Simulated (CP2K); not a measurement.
**Ge2SiH8 (SMILES [GeH3][SiH2][GeH3]): GFN1-xTB**

What is the vertical ionisation energy of Ge2SiH8 at GFN1-xTB? 

Program for the calculation: CP2K 2026.2.

2 further runs of the same task are left out: 2 set aside as unsound or not needed.

## (1) The molecule

Ge2SiH8: 11 atoms, total charge 0, spin state singlet. SMILES: `[GeH3][SiH2][GeH3]`. The shape is that of a PBE0-D4/def2-TZVP optimisation.

Bond lengths: Ge1–Si2 2.379 Å, Si2–Ge3 2.379 Å, Ge1–H4 1.538 Å, Ge1–H5 1.538 Å, Ge1–H6 1.538 Å, Si2–H7 1.489 Å, Si2–H8 1.489 Å, Ge3–H9 1.538 Å, Ge3–H10 1.538 Å, Ge3–H11 1.538 Å. Some angles: Ge1–Si2–Ge3 110.5°, Ge1–Si2–H7 109.5°, Ge1–Si2–H8 109.5°, Ge3–Si2–H7 109.5°, Ge3–Si2–H8 109.5°, Si2–Ge1–H4 111.3°, Si2–Ge1–H5 110.1°, Si2–Ge1–H6 110.1°, Si2–Ge3–H9 110.1°, Si2–Ge3–H10 110.1°.

## (2) A single-point energy at GFN1-xTB

molecule.xyz

```xyz
11

Ge    -1.314800     1.329100    -0.648100
Si    -0.420300    -0.850100    -0.318100
Ge     1.631200    -0.735900     0.880400
H     -2.643400     1.277800    -1.421300
H     -0.321200     2.193400    -1.442700
H     -1.566300     2.008100     0.708900
H     -0.189900    -1.498600    -1.638400
H     -1.395700    -1.678400     0.443000
H      1.405900    -0.077200     2.251900
H      2.652000     0.110600     0.101200
H      2.227800    -2.135700     1.103800
```

calc.inp

```
&GLOBAL
  PROJECT_NAME calc
  RUN_TYPE ENERGY
  PRINT_LEVEL MEDIUM
&END GLOBAL
&FORCE_EVAL
  METHOD QS
  &DFT
    &QS
      METHOD XTB
      EPS_DEFAULT 1.0E-10
      &XTB
        GFN_TYPE TBLITE
        &TBLITE
          METHOD GFN1
        &END TBLITE
        CHECK_ATOMIC_CHARGES F
      &END XTB
    &END QS
    &POISSON
      PERIODIC NONE
      POISSON_SOLVER ANALYTIC
    &END POISSON
    &SCF
      SCF_GUESS ATOMIC
      EPS_SCF 1.0E-06
      MAX_SCF 150
      ADDED_MOS 2
      &DIAGONALIZATION
        ALGORITHM STANDARD
      &END DIAGONALIZATION
      &MIXING
        METHOD DIRECT_P_MIXING
        ALPHA 0.4
      &END MIXING
      &SMEAR ON
        METHOD FERMI_DIRAC
        ELECTRONIC_TEMPERATURE [K] 300
      &END SMEAR
    &END SCF
    &PRINT
      &MOMENTS
        PERIODIC F
        REFERENCE COM
        MAX_MOMENT 1
      &END MOMENTS
      &MO ON
        ENERGIES T
        OCCUPATION_NUMBERS T
        NDIGITS 6
        &EACH
          QS_SCF 0
        &END EACH
        ADD_LAST NUMERIC
      &END MO
      &HIRSHFELD OFF
      &END HIRSHFELD
    &END PRINT
  &END DFT
  ! atoms, cell and kinds
  &SUBSYS
    ! box in angstrom
    &CELL
      ABC 15.3 14.3 13.9
      PERIODIC NONE
    &END CELL
    &TOPOLOGY
      COORD_FILE_NAME molecule.xyz
      COORD_FILE_FORMAT XYZ
      &CENTER_COORDINATES
      &END CENTER_COORDINATES
    &END TOPOLOGY
  &END SUBSYS
&END FORCE_EVAL
```

Started as:

```console
$ OMP_NUM_THREADS=1 cp2k.psmp calc.inp > calc.out
```

Output:

```text
CP2K| version string:                                       CP2K version 2026.2
[...]
 GLOBAL| Method name                                                        CP2K
[...]
 GLOBAL| Run type                                                         ENERGY
[...]
                             - Atoms:                                         11
[...]
                             - Spherical basis functions:                     43
[...]
 Number of electrons:                                                         20
[...]
  *** SCF run converged in    19 steps ***
[...]
  Fermi energy:                                                -0.32589708716742
[...]
 TB_DIPOLE| Moment [Debye]         -0.43418835      -0.86072905      -0.32596075
 TB_DIPOLE| Derivative [a.u.]       0.00000000       0.00000000       0.00000000
[...]
 ENERGY| Total FORCE_EVAL ( QS ) energy [hartree]             -9.473211173982488
[...]
```

Run time: 0.3 s. Hardware: 1 thread of Arm Neoverse V1, shared host.

## (3) The doublet cation at the same level

molecule.xyz is that of step 2.

calc.inp

```
&GLOBAL
  PROJECT_NAME calc
  RUN_TYPE ENERGY
  PRINT_LEVEL MEDIUM
&END

&FORCE_EVAL
  METHOD QUICKSTEP
  &DFT
    CHARGE 1
    MULTIPLICITY 2
    UNRESTRICTED_KOHN_SHAM T
    &QS
      METHOD XTB
      EPS_DEFAULT 1.0E-10
      &XTB
        GFN_TYPE TBLITE
        &TBLITE
          METHOD GFN1
        &END
        CHECK_ATOMIC_CHARGES F
      &END
    &END
    &POISSON
      PERIODIC NONE
      POISSON_SOLVER ANALYTIC
    &END
    &SCF
      SCF_GUESS ATOMIC
      EPS_SCF 1.0E-06
      MAX_SCF 150
      ADDED_MOS 2
      &DIAGONALIZATION
        ALGORITHM STANDARD
      &END
      &MIXING
        METHOD DIRECT_P_MIXING
        ALPHA 0.4
      &END
      &SMEAR ON
        METHOD FERMI_DIRAC
        ELECTRONIC_TEMPERATURE [K] 300
        FIXED_MAGNETIC_MOMENT 1.0
      &END
    &END
    &PRINT
      &MOMENTS
        PERIODIC F
        REFERENCE COM
        MAX_MOMENT 1
      &END
      &MO ON
        ENERGIES T
        OCCUPATION_NUMBERS T
        NDIGITS 6
        &EACH
          QS_SCF 0
        &END
        ADD_LAST NUMERIC
      &END
      &HIRSHFELD OFF
      &END
    &END
  &END
  &SUBSYS
    &CELL
      ABC 15.3 14.3 13.9
      PERIODIC NONE
    &END
    &TOPOLOGY
      COORD_FILE_NAME molecule.xyz
      COORD_FILE_FORMAT XYZ
      &CENTER_COORDINATES
      &END
    &END
  &END
&END
```

Started as:

```console
$ OMP_NUM_THREADS=1 cp2k.psmp calc.inp > calc.out
```

Output:

```text
CP2K| version string:                                       CP2K version 2026.2
[...]
 GLOBAL| Method name                                                        CP2K
[...]
 GLOBAL| Run type                                                         ENERGY
[...]
                             - Atoms:                                         11
[...]
                             - Spherical basis functions:                     43
[...]
 Number of electrons:                                                         10
[...]
  *** SCF run converged in    24 steps ***
[...]
  Fermi energy:                                                -0.54578397954332
[...]
 TB_DIPOLE| Moment [Debye]         -0.75960149      -1.50576126      -0.57022212
 TB_DIPOLE| Derivative [a.u.]       0.00000000       0.00000000       0.00000000
[...]
 ENERGY| Total FORCE_EVAL ( QS ) energy [hartree]             -8.971897535483869
[...]
```

It took 0.34 s on 1 thread of Arm Neoverse V1, shared host.

## (4) What came out

At GFN1-xTB:

| quantity | value |
| --- | --- |
| singlet Ge2SiH8: total energy | -9.47321 Eh |
| singlet Ge2SiH8: dipole moment (from atomic charges alone) | 1.02 D |
| singlet Ge2SiH8: HOMO energy | -11.67 eV |
| singlet Ge2SiH8: LUMO energy | -7.97 eV |
| singlet Ge2SiH8: HOMO–LUMO gap | 3.70 eV |
| singlet Ge2SiH8: dispersion energy | -9.81 kJ/mol |
| doublet cation: total energy | -8.97190 Eh |
| doublet cation: HOMO energy (highest over α and β) | -15.88 eV |
| doublet cation: LUMO energy (lowest over α and β) | -15.67 eV |
| doublet cation: dispersion energy | -9.81 kJ/mol |
| vertical ionisation energy (to the doublet cation) | 13.641 eV |

In words: Removing an electron at fixed nuclei costs 13.64 eV (315 kcal/mol). xTB total energies overstate such differences by several eV unless an empirical shift is taken off; none is applied here. The dipole (singlet Ge2SiH8) comes from point charges on the atoms alone, without atomic dipoles, so it is partial.
